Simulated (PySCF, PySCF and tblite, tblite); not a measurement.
# C₇H₁₁+: a path driven as a shift of bonds, and NMR exchange, part 2 of 2

PySCF and tblite. Atoms count from 0.

## 11. Shieldings, saddle of leg 1: PBE0/pcSseg-1

The job: settings as JSON, then the geometry in Å.

```
{"job": {"kind": "nmr", "xc": "PBE0", "basis": "pcSseg-1", "pop": false}, "charge": 1, "multiplicity": 1}
C      2.532764     0.611412     0.213187
C      1.350440     0.940883    -0.274033
C      0.075528     0.308343     0.172359
C     -0.089928    -1.105681     0.766395
C     -1.154162    -1.466338    -0.283203
C     -0.992706    -0.087140    -0.905204
C     -1.511369     1.004419    -0.110814
H      2.660458    -0.122195     0.991065
H      3.429640     1.069539    -0.163279
H      1.248280     1.683634    -1.052876
H     -0.400478    -1.145131     1.807435
H      0.823277    -1.682526     0.647729
H     -2.148283    -1.674609     0.104334
H     -0.860231    -2.274325    -0.945646
H     -0.783081     0.053561    -1.955762
H     -0.398335     1.071602     0.894627
H     -2.284287     0.812619     0.624745
H     -1.497525     2.001931    -0.531061
```

What it wrote:

```text
coarse grid: 14424 points
cycle   1  E = -272.5205115390  dE =  1.346e+00  |g| = 4.214e-01  |ddm| = 3.758e+00
cycle   2  E = -272.4902266705  dE =  3.028e-02  |g| = 5.536e-01  |ddm| = 1.213e+00
cycle   3  E = -272.5693735454  dE = -7.915e-02  |g| = 7.495e-02  |ddm| = 6.507e-01
cycle   4  E = -272.5703694207  dE = -9.959e-04  |g| = 4.239e-02  |ddm| = 8.668e-02
cycle   5  E = -272.5708008747  dE = -4.315e-04  |g| = 8.575e-03  |ddm| = 3.794e-02
cycle   6  E = -272.5708176956  dE = -1.682e-05  |g| = 2.456e-03  |ddm| = 8.150e-03
cycle   7  E = -272.5708191661  dE = -1.470e-06  |g| = 4.768e-04  |ddm| = 2.422e-03
final grid: 137552 points
cycle   8  E = -272.6142860674  dE = -5.017e-05  |g| = 7.885e-03  |ddm| = 4.547e-02
cycle   9  E = -272.6142823650  dE =  3.702e-06  |g| = 8.923e-03  |ddm| = 1.467e-02
cycle  10  E = -272.6143023229  dE = -1.996e-05  |g| = 1.165e-03  |ddm| = 8.003e-03
cycle  11  E = -272.6143026301  dE = -3.072e-07  |g| = 3.018e-04  |ddm| = 1.164e-03
cycle  12  E = -272.6143026497  dE = -1.965e-08  |g| = 1.177e-04  |ddm| = 3.151e-04
cycle  13  E = -272.6143026530  dE = -3.301e-09  |g| = 2.687e-05  |ddm| = 1.207e-04
cycle  14  E = -272.6143026532  dE = -1.737e-10  |g| = 5.248e-06  |ddm| = 2.793e-05
converged SCF energy = -272.6143026532

GIAO shielding tensors (ppm)
atom      isotropic    diamagn.    paramagn.     s11        s22        s33       span
  0 C       41.664     254.592    -212.929    -90.285     40.819    174.456    264.741
  1 C       59.985     252.960    -192.975    -38.672     80.393    138.234    176.906
  2 C      177.586     264.008     -86.421     86.301    158.769    287.689    201.388
  3 C      169.326     247.219     -77.893    146.390    168.066    193.522     47.132
  4 C      167.745     251.353     -83.608    151.485    168.645    183.105     31.619
  5 C      139.400     256.456    -117.056     98.772    154.702    164.725     65.953
  6 C       97.002     255.603    -158.601     48.653     80.246    162.107    113.453
  7 H       24.997      31.136      -6.139     19.642     24.678     30.671     11.029
  8 H       24.712      27.153      -2.441     21.307     24.274     28.554      7.247
  9 H       26.744      30.633      -3.889     23.069     25.872     31.291      8.223
 10 H       29.311      29.448      -0.137     25.292     25.731     36.910     11.618
 11 H       28.564      31.016      -2.451     24.468     26.613     34.612     10.145
 12 H       29.593      29.311       0.282     25.420     26.319     37.041     11.622
 13 H       28.715      29.737      -1.022     24.859     25.655     35.631     10.772
 14 H       27.524      31.891      -4.367     23.231     24.573     34.767     11.536
 15 H       27.816      31.948      -4.132     22.951     28.197     32.300      9.349
 16 H       26.634      29.835      -3.200     22.548     23.837     33.518     10.970
 17 H       26.773      29.907      -3.134     23.120     24.212     32.987      9.867
```

Wall time 19 s (1 thread of Arm Neoverse V1, shared host); peak memory 0.85 GiB.

In short: HOMO -12.23 eV, LUMO -5.95 eV.

## 12. Shieldings, end: PBE0/pcSseg-1

The job: settings as JSON, then the geometry in Å.

```
{"job": {"kind": "nmr", "xc": "PBE0", "basis": "pcSseg-1", "pop": false}, "charge": 1, "multiplicity": 1}
C      2.436923     0.606097     0.131319
C      1.224409     1.023083    -0.181582
C     -0.045354     0.475335     0.415653
C     -0.111852    -1.080291     0.722683
C     -1.198910    -1.490816    -0.277871
C     -1.040643    -0.170271    -0.937838
C     -1.454935     0.994303    -0.268308
H      2.624682    -0.176753     0.846544
H      3.305783     1.056170    -0.313884
H      1.089837     1.833904    -0.883705
H     -0.365642    -1.282670     1.759475
H      0.844163    -1.539066     0.486405
H     -2.173982    -1.642657     0.179836
H     -0.950056    -2.342020    -0.902508
H     -0.466948    -0.100388    -1.855497
H     -0.206245     0.992794     1.367728
H     -2.280826     0.940550     0.430267
H     -1.342763     1.955684    -0.750636
```

What it wrote:

```text
coarse grid: 14424 points
cycle   1  E = -272.5369787420  dE =  1.245e+00  |g| = 4.051e-01  |ddm| = 3.715e+00
cycle   2  E = -272.5157601812  dE =  2.122e-02  |g| = 5.103e-01  |ddm| = 1.004e+00
cycle   3  E = -272.5797386067  dE = -6.398e-02  |g| = 8.183e-02  |ddm| = 5.127e-01
cycle   4  E = -272.5810571869  dE = -1.319e-03  |g| = 3.951e-02  |ddm| = 9.088e-02
cycle   5  E = -272.5814373770  dE = -3.802e-04  |g| = 7.311e-03  |ddm| = 3.483e-02
cycle   6  E = -272.5814503127  dE = -1.294e-05  |g| = 2.260e-03  |ddm| = 7.791e-03
cycle   7  E = -272.5814515489  dE = -1.236e-06  |g| = 3.913e-04  |ddm| = 2.125e-03
final grid: 137552 points
cycle   8  E = -272.6254283118  dE = -4.920e-05  |g| = 8.382e-03  |ddm| = 3.856e-02
cycle   9  E = -272.6254246498  dE =  3.662e-06  |g| = 9.332e-03  |ddm| = 1.429e-02
cycle  10  E = -272.6254465563  dE = -2.191e-05  |g| = 1.044e-03  |ddm| = 7.945e-03
cycle  11  E = -272.6254467979  dE = -2.416e-07  |g| = 2.783e-04  |ddm| = 1.059e-03
cycle  12  E = -272.6254468145  dE = -1.658e-08  |g| = 1.062e-04  |ddm| = 2.632e-04
cycle  13  E = -272.6254468171  dE = -2.608e-09  |g| = 3.308e-05  |ddm| = 1.108e-04
cycle  14  E = -272.6254468174  dE = -2.667e-10  |g| = 5.815e-06  |ddm| = 3.104e-05
converged SCF energy = -272.6254468174

GIAO shielding tensors (ppm)
atom      isotropic    diamagn.    paramagn.     s11        s22        s33       span
  0 C       51.410     254.271    -202.860    -71.129     49.571    175.789    246.918
  1 C       51.302     257.447    -206.145    -56.023     74.653    135.276    191.299
  2 C      177.385     259.691     -82.306    130.510    170.489    231.155    100.645
  3 C      182.244     251.121     -68.877    143.519    177.130    226.082     82.563
  4 C      167.289     251.951     -84.663    151.781    172.060    178.024     26.243
  5 C        6.170     254.844    -248.673    -81.596    -60.704    160.811    242.407
  6 C      113.748     255.597    -141.849     85.622     92.049    163.575     77.954
  7 H       25.480      31.270      -5.790     20.811     24.726     30.903     10.092
  8 H       25.135      27.718      -2.582     22.157     24.358     28.891      6.734
  9 H       26.248      31.573      -5.325     22.925     25.761     30.058      7.134
 10 H       29.028      30.290      -1.262     24.788     25.576     36.719     11.931
 11 H       29.430      32.385      -2.955     25.105     27.025     36.160     11.054
 12 H       28.844      29.038      -0.194     24.582     26.578     35.373     10.791
 13 H       28.484      29.117      -0.633     24.232     25.974     35.247     11.015
 14 H       23.354      30.694      -7.341     18.900     24.930     26.231      7.331
 15 H       26.030      31.898      -5.868     22.010     23.915     32.163     10.153
 16 H       27.114      30.287      -3.174     22.819     25.369     33.152     10.333
 17 H       27.107      30.503      -3.397     23.370     25.767     32.183      8.812
```

It took 19 s on 1 thread of Arm Neoverse V1, shared host; peak memory 0.82 GiB.

Key values: HOMO -12.07 eV, LUMO -6.89 eV.

## 13. Kinetics and line shapes

The job: settings as JSON, then the geometry in Å.

```
{"job": {"smiles": "C=C[C+]1CCC1C", "charge": 1, "mult": 1, "motion": "shift", "what": "hydride transfer across a cation", "atoms": [15, 6, 2], "drives": [{"terms": [["d", [15, 6], 1], ["d", [15, 2], -1]], "neg": true, "n": 14}], "study": "path", "level": {"kind": "nmr", "xc": "PBE0", "basis": "pcSseg-1"}, "fields": [600, 800, 900], "first": 5, "seed": 386, "refine": {"xc": "PBE0", "basis": "def2-SVP"}, "kind": "path"}, "charge": 1, "multiplicity": 1}
C      2.721160     0.624437     0.354409
C      1.497555     0.871121    -0.163742
C      0.454369    -0.070735    -0.133997
C      0.305350    -1.417706     0.429337
C     -1.197117    -1.362312     0.105558
C     -0.941403    -0.004695    -0.586783
C     -1.786203     1.218670    -0.233460
H      2.959260    -0.311265     0.837523
H      3.508591     1.359726     0.305440
H      1.289972     1.823871    -0.634983
H      0.578608    -1.507162     1.484000
H      0.867734    -2.197820    -0.090129
H     -1.828128    -1.276063     0.985840
H     -1.578326    -2.157876    -0.527461
H     -0.973719    -0.108523    -1.680276
H     -1.762802     1.393512     0.838892
H     -2.814157     1.043161    -0.537233
H     -1.423239     2.106966    -0.742710
```

What it wrote:

```text
stationary points (kcal/mol above the start)
  n  kind          group   xTB      DFT    lowest mode
  0  minimum      C1       0.00     0.00      70.7
  1  saddle       C1      20.62    25.52    -601.0
  2  minimum      C1      15.65    18.41      46.3

GFN2-xTB energies: T/K, barrier G, reaction G (kcal/mol), k forward, k back (1/s)
 150.00    20.57    16.63   3.32e-18   5.62e+06
 200.00    20.75    16.73   8.88e-11    1.7e+08
 250.00    20.96    16.85   2.49e-06   1.35e+09
 298.15    21.18    16.98    0.00185    5.2e+09
 350.00    21.44    17.13      0.297   1.48e+10
 400.00    21.71    17.28       11.4   3.18e+10
 500.00    22.28    17.60   1.91e+03   9.39e+10

PBE0/pcSseg-1 + D3(BJ) energies: T/K, barrier G, reaction G (kcal/mol), k forward, k back (1/s)
 150.00    25.47    19.39   2.41e-25   4.27e+03
 200.00    25.65    19.49   3.93e-16   7.79e+05
 250.00    25.86    19.61    1.3e-10   1.81e+07
 298.15    26.08    19.74   4.73e-07    1.4e+08
 350.00    26.34    19.89   0.000259   6.83e+08
 400.00    26.61    20.04     0.0241   2.15e+09
 500.00    27.18    20.36       13.8   1.09e+10
```

Barriers by level (kcal/mol; entropies in cal/(mol K)). Zero-point and thermal terms come from xTB in every row. ΔG‡ leaves symmetry out; the rate counts one path; effective ΔG‡, where given, is the barrier that would give that rate by Eyring's equation alone:

```
                 level    ΔE‡  with zero-point    ΔH‡   ΔS‡  ΔG‡ (298 K)  ΔE of reaction  k at 298 K (1/s)  effective ΔG‡
              GFN2-xTB  20.62            20.32  19.57  -5.4        21.18           15.65            0.0019          21.18
PBE0/pcSseg-1 + D3(BJ)  25.52            25.22  24.47  -5.4        26.08           18.41           4.7e-07          26.08
```

Sites that the driver pairs across this motion, and where their lines would merge (no couplings; faster rotations or exchange between molecules can average them sooner):

```
 nucleus                                                      sites: shielding (ppm)  proton frequency (MHz)  spread (Hz)  coalescence (K)  lines at 298 K
$^{13}$C                                                 C2: -130.7; C2 (end): 177.4                     900        69730        not given               –
$^{13}$C                                                    C5: 119.4; C5 (end): 6.2                     900        25634        not given               –
$^{13}$C                                                    C0: -2.8; C0 (end): 51.4                     900        12264        not given               –
$^{13}$C                                                  C6: 165.3; C6 (end): 113.7                     900        11677        not given               –
$^{13}$C                                                  C3: 139.8; C3 (end): 182.2                     900         9613        not given               –
 $^{1}$H                                                H14: 27.26; H14 (end): 23.35                     900         3513        not given               –
 $^{1}$H  H15, H16, H17: 29.75; H15 (end): 26.03; H16 (end): 27.11; H17 (end): 27.11                     900         3350        not given               –
 $^{1}$H                                                  H9: 23.39; H9 (end): 26.25                     900         2573        not given               –
```

A dash: the driver gave no coalescence for this row (it judged the minor form too scarce).

Rows that set an atom against itself at the end compare its shielding in the two forms.

## 14. Outcome

This closing draws on all 2 parts.

| quantity | value |
| --- | --- |
| barrier (PBE0/pcSseg-1 + D3(BJ)) | ΔE‡ 25.5, ΔG‡(298 K) 26.1 kcal/mol |
| barrier (GFN2-xTB) | ΔE‡ 20.6 kcal/mol |
| rate at 298 K | 4.7e-07 s⁻¹ |
| end of the path | 18.4 kcal/mol from the start |
| stages that failed or stayed incomplete | 2 |

The barrier is 25.5 kcal/mol at the DFT level (xTB: 20.6); with thermal terms and the count of paths the DFT value gives a rate of 4.7e-07 s⁻¹ at 298 K. An error of 1.4 kcal/mol changes that rate tenfold. The DFT refinement failed, so xTB geometries stand.
